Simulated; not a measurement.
# AgAuSe2 (NaFeO2 type): one cell, many starting occupations (series 2), part 2 of 2

DFT+U has many self-consistent solutions. How far apart do the states of AgAuSe2 (NaFeO2 type) lie when only the starting occupations change? Cell and atoms stay fixed. The start comes from a prototype table, not from a measured structure.

DFT PBE+U (U_eff = 1 eV on Au d), plane waves, PAW, no spin–orbit coupling unless a run says so. The steps go on from the part before.

## Step 5: Random orbitals: fully mixed, one electron more

input.yaml

```yaml
crystal:
  lattice:
    - [2.06276648, 1.19093878, 7.48862946]
    - [-2.06276648, 1.19093878, 7.48862946]
    - [0.0, -2.38187756, 7.48862946]
  atoms:
    - { symbol: Ag, position: [0.5, 0.5, 0.5] }
    - { symbol: Au, position: [0.0, 0.0, 0.0], spin: 1.0 }
    - { symbol: Se, position: [0.2667, 0.2667, 0.2667] }
    - { symbol: Se, position: [0.7333, 0.7333, 0.7333] }
basis:
  ecutwfc: 420
  ecutrho_ratio: 4
kpoints:
  mp_grid: { grid: [5, 5, 5] }
hamiltonian:
  xc: pbe
  hubbard:
    sites:
      - { site: 1, l: d, u_eff: 1.0, starting_ns: [{ spin: up, occupation_matrix: s1up }, { spin: down, occupation_matrix: s1down }] }
    occupation_matrices:
      s1up:
        matrix:
          - [0.97, 0.0, 0.0, 0.0, 0.0]
          - [0.0, 0.97, 0.0, 0.0, 0.0]
          - [0.0, 0.0, 0.97, 0.0, 0.0]
          - [0.0, 0.0, 0.0, 0.97, 0.0]
          - [0.0, 0.0, 0.0, 0.0, 0.97]
      s1down:
        matrix:
          - [0.93186, 0.04577, 0.12397, 0.0, 0.1316]
          - [0.04577, 0.91507, -0.14877, 0.0, -0.15792]
          - [0.12397, -0.14877, 0.56709, 0.0, -0.4277]
          - [0.0, 0.0, 0.0, 0.97, 0.0]
          - [0.1316, -0.15792, -0.4277, 0.0, 0.51598]
    ns_hold: { iters: 5 }
scf:
  occupations: { method: gaussian, width: 0.05 }
  lower_state_search: "off"
  max_iter: 150
output:
  forces: true
  stress: true
  eigenvalues: true
  populations: true
  hubbard: { sites: [{ site: 1, l: d }] }
magnetization:
  spin_polarized: true
```

The typed matrices put 0.97 on the chosen orbitals and 0.02 on the others, and are held for 5 cycles.

The run is started by

```console
dft run input.yaml --threads 2 --pin off --max-ram 3072MiB --backend cpu --events-out ev --progress --plain --runs-dir out
```

Standard output, shortened:

```text
Warning: crystal.symmetry: narrowed to the stabiliser of the occupation matrices — unitary ops 12 → 2; lowered by the specified shell (site 1, l: d); largest admitted image defect 4.4e-16, smallest excluded 3.7e-1 — at a splitting's scale: the group the occupation matrices' own texture admits
Warning: RAYON_NUM_THREADS=2 ignored (pool sized by the plan → 2); use --threads N
[...]
Ag: projections on atomic orbitals take those of the free atom [Ar 3d10] 4s2 4p6 4d10 5s1, of charge +0.00 (hamiltonian.pseudopotentials.projection_atoms); the dataset's partial waves leave at most 1.2e-5 of an orbital's norm unspanned inside its sphere
Au: projections on atomic orbitals take those of the free atom [Kr 4d10 4f14] 5s2 5p6 5d10 6s1, of charge +0.00 (hamiltonian.pseudopotentials.projection_atoms); the dataset's partial waves leave at most 9.9e-5 of an orbital's norm unspanned inside its sphere
Se: projections on atomic orbitals take those of the free atom [Ar] 3d10 4s2 4p4, of charge +0.00 (hamiltonian.pseudopotentials.projection_atoms); the dataset's partial waves leave at most 2.3e-6 of an orbital's norm unspanned inside its sphere
[...]
Pseudopotentials: kind: paw
Pseudopotential: Ag, paw, valence charge 19, recommended cutoff 420 eV (normal), Ag.paw
[...]
WARN: the starting moments were not kept: the SCF closed with an absolute magnetisation of 1.8e-5 μB, where they sum to 1 μB in size (1 site). That is at most 0.1 of that sum. Measured as dr2_m measures the in/out step, that magnetisation stands 3.4e-11 eV from none, at or under the [...]
WARN: hamiltonian.hubbard: on 1 of 2 specified blocks the occupation matrix of this SCF's result fails the test of the specified filling. At site 1 ↓ (sites count from 0 in the list of atoms of the cell that this SCF solves) the least filled combination of the orbitals specified full has [...]
  atom   3  Se     0.00000017     0.00000029     0.06853075
  atom   4  Se    -0.00000017    -0.00000029    -0.06853075
[...]
--- Stress (GPa, compression-positive) ---
       -8.702102      -0.000001      -0.000000
       -0.000001      -8.702101       0.000000
       -0.000000      -0.000000      -9.436874
  P = ⅓ Tr σ = -8.9470 GPa (-89.470 kbar)
--- Band table (eV; the first three rows and the last of 126) ---
[...]
Occupation matrices written to <dir>
--- Löwdin populations: 4 sites ---
  site symbol       q [e]    m [muB]
     0     Ag     18.5752    -0.0000
     1     Au     18.3956     0.0000
     2     Se     16.4113     0.0000
     3     Se     16.4113     0.0000
  spilling = 0.002952 (of n_electrons = 70.000000)
--- Occupation matrices: 1 shell (run DFT+U table (all-electron-ortho-atomic); ε = 2.35e-4) ---
  Au1 d_5D: site group D3d (-3m)
  Au1 d_5D up     Tr n = 4.7866  λ = 0.903 0.903 0.994 0.994 0.994  [2× xz 0.31 (Eg 1.00) Eg(1.00) | 2× xy 0.31 (T2g 1.00) Eg(1.00) | z2 1.00 (T2g 1.00) A1g(1.00)]
  Au1 d_5D dn     Tr n = 4.7866  λ = 0.903 0.903 0.994 0.994 0.994  [2× yz 0.31 (Eg 1.00) Eg(1.00) | 2× x2-y2 0.31 (T2g 1.00) Eg(1.00) | z2 1.00 (T2g 1.00) A1g(1.00)]
  specified occupation → Au1 d_5D up: matrix, ‖Δ‖_F = 0.1038, Tr Δ = +0.0634, displaced = 0.1030, d_λ = 0.1038; orbital distance = 0.0000
  specified occupation → Au1 d_5D dn: matrix, ‖Δ‖_F = 0.9503, Tr Δ = -0.8866, displaced = 0.5507, d_λ = 0.8862; orbital distance = 1.0865
  Tr n, λ and their labels are of the run-group-symmetrised matrices; stabiliser: 24 of 24 elements of G0×{1,Θ} (closed), max defect 2.7e-6 at τ = 5.0e-5
```

Wall time 27 s (2 threads of Arm Neoverse V2, shared host); peak memory 0.85 GiB.

It ends with no gap, pressure -8.9 GPa, no moment over 0.05 μB in any sphere, largest force component 0.07 eV/Å, 2 symmetry operations imposed. The program reports that the typed filling wasn't kept.

How the shells are filled (orbitals counted by the eigenvalues of the occupation matrices):

```
         shell  channel  electrons  over 0.8  0.2 to 0.8  under 0.2
Au 5d (atom 2)       up       4.79         5           0          0
Au 5d (atom 2)     down       4.79         5           0          0
```

## Step 6: Random orbitals: drawn by pairs, first filling

input.yaml: that of step 5 with these lines changed.

```diff
@@ -7,3 +7,3 @@
     - { symbol: Ag, position: [0.5, 0.5, 0.5] }
-    - { symbol: Au, position: [0.0, 0.0, 0.0], spin: 1.0 }
+    - { symbol: Au, position: [0.0, 0.0, 0.0], spin: 2.0 }
     - { symbol: Se, position: [0.2667, 0.2667, 0.2667] }
@@ -30,8 +30,8 @@
         matrix:
-          - [0.93186, 0.04577, 0.12397, 0.0, 0.1316]
-          - [0.04577, 0.91507, -0.14877, 0.0, -0.15792]
-          - [0.12397, -0.14877, 0.56709, 0.0, -0.4277]
+          - [0.02, 0.0, 0.0, 0.0, 0.0]
+          - [0.0, 0.97, 0.0, 0.0, 0.0]
+          - [0.0, 0.0, 0.97, 0.0, 0.0]
           - [0.0, 0.0, 0.0, 0.97, 0.0]
-          - [0.1316, -0.15792, -0.4277, 0.0, 0.51598]
-    ns_hold: { iters: 5 }
+          - [0.0, 0.0, 0.0, 0.0, 0.02]
+    ns_hold: until_converged
 scf:
```

The typed matrices put 0.97 on the chosen orbitals and 0.02 on the others, and are held until the SCF converges, then released.

The run is started by

```console
dft run input.yaml --threads 2 --pin off --max-ram 3072MiB --backend cpu --events-out ev --progress --plain --runs-dir out
```

Standard output, shortened:

```text
Warning: crystal.symmetry: narrowed to the stabiliser of the occupation matrices — unitary ops 12 → 4; lowered by the specified shell (site 1, l: d); largest admitted image defect 4.4e-16, smallest excluded 7.1e-1 — at a splitting's scale: the group the occupation matrices' own texture admits
Warning: RAYON_NUM_THREADS=2 ignored (pool sized by the plan → 2); use --threads N
[...]
Ag: projections on atomic orbitals take those of the free atom [Ar 3d10] 4s2 4p6 4d10 5s1, of charge +0.00 (hamiltonian.pseudopotentials.projection_atoms); the dataset's partial waves leave at most 1.2e-5 of an orbital's norm unspanned inside its sphere
Au: projections on atomic orbitals take those of the free atom [Kr 4d10 4f14] 5s2 5p6 5d10 6s1, of charge +0.00 (hamiltonian.pseudopotentials.projection_atoms); the dataset's partial waves leave at most 9.9e-5 of an orbital's norm unspanned inside its sphere
Se: projections on atomic orbitals take those of the free atom [Ar] 3d10 4s2 4p4, of charge +0.00 (hamiltonian.pseudopotentials.projection_atoms); the dataset's partial waves leave at most 2.3e-6 of an orbital's norm unspanned inside its sphere
[...]
[... 2 set-up lines as earlier in the session ...]
[...]
WARN: the starting moments were not kept: the SCF closed with an absolute magnetisation of 2.0e-5 μB, where they sum to 2 μB in size (1 site). That is at most 0.1 of that sum. Measured as dr2_m measures the in/out step, that magnetisation stands 3.5e-11 eV from none, at or under the [...]
WARN: hamiltonian.hubbard: on 1 of 2 specified blocks the occupation matrix of this SCF's result fails the test of the specified filling. At site 1 ↓ (sites count from 0 in the list of atoms of the cell that this SCF solves) the least filled combination of the orbitals specified full has [...]
  atom   3  Se     0.00000000    -0.00000069     0.06852756
  atom   4  Se     0.00000000     0.00000069    -0.06852756
[...]
--- Stress (GPa, compression-positive) ---
       -8.702102       0.000000       0.000000
        0.000000      -8.702104       0.000001
        0.000000       0.000001      -9.436872
  P = ⅓ Tr σ = -8.9470 GPa (-89.470 kbar)
--- Band table (eV; the first three rows and the last of 78) ---
[...]
Occupation matrices written to <dir>
--- Löwdin populations: 4 sites ---
  site symbol       q [e]    m [muB]
     0     Ag     18.5752     0.0000
     1     Au     18.3956    -0.0000
     2     Se     16.4113    -0.0000
     3     Se     16.4113    -0.0000
  spilling = 0.002952 (of n_electrons = 70.000000)
--- Occupation matrices: 1 shell (run DFT+U table (all-electron-ortho-atomic); ε = 2.70e-4) ---
  Au1 d_5D: site group D3d (-3m)
  Au1 d_5D up     Tr n = 4.7866  λ = 0.903 0.903 0.994 0.994 0.994  [2× yz 0.31 (Eg 1.00) Eg(1.00) | 2× x2-y2 0.31 (T2g 1.00) Eg(1.00) | z2 1.00 (T2g 1.00) A1g(1.00)]
  Au1 d_5D dn     Tr n = 4.7866  λ = 0.903 0.903 0.994 0.994 0.994  [2× xz 0.31 (Eg 1.00) Eg(1.00) | 2× xy 0.31 (T2g 1.00) Eg(1.00) | z2 1.00 (T2g 1.00) A1g(1.00)]
  specified occupation → Au1 d_5D up: matrix, ‖Δ‖_F = 0.1038, Tr Δ = +0.0634, displaced = 0.1030, d_λ = 0.1038; orbital distance = 0.0000
  specified occupation → Au1 d_5D dn: matrix, ‖Δ‖_F = 1.3571, Tr Δ = -1.8366, displaced = 1.0210, d_λ = 1.2490; orbital distance = 1.8036
  Tr n, λ and their labels are of the run-group-symmetrised matrices; stabiliser: 24 of 24 elements of G0×{1,Θ} (closed), max defect 2.3e-6 at τ = 5.7e-5
```

It took 26 s on 2 threads of Arm Neoverse V2, shared host; peak memory 0.68 GiB.

End state: no gap, pressure -8.9 GPa, no moment over 0.05 μB in any sphere, largest force component 0.07 eV/Å, 4 symmetry operations imposed. The program reports that the typed filling wasn't kept.

The shells' filling, with natural orbitals sorted by occupation:

```
         shell  channel  electrons  over 0.8  0.2 to 0.8  under 0.2
Au 5d (atom 2)       up       4.79         5           0          0
Au 5d (atom 2)     down       4.79         5           0          0
```

## Step 7: The states in order of energy

The summary covers parts 1 to 2.

Energies count from the lowest free state and have the smearing extrapolated to zero.

| start | energy (meV/atom) | gap (eV) | pressure (GPa) | largest moment (μB) | SCF cycles | time |
| --- | --- | --- | --- | --- | --- | --- |
| random orbitals: fully mixed, one electron more | 0.0 | metal | -8.9 | 0.00 | 17 | 27 s |
| random orbitals: single harmonics, second filling | 0.0 | metal | -8.9 | 0.00 | 28 | 28 s |
| from atoms, symmetry kept, no search (earlier series) | 0.0 | metal | -8.9 | 0.00 | 16 | 8.6 s |
| random orbitals: single harmonics, first filling | 0.0 | metal | -8.9 | 0.00 | 25 | 23 s |
| random orbitals: fully mixed, first filling | 0.0 | metal | -8.9 | 0.00 | 29 | 43 s |
| random orbitals: drawn by pairs, first filling | 0.0 | metal | -8.9 | 0.00 | 28 | 26 s |

The 6 free runs end within about 1 meV/atom of each other. The lowest state found need not be the ground state, and the geometry wasn't relaxed for any of them. Spin–orbit coupling is left out.
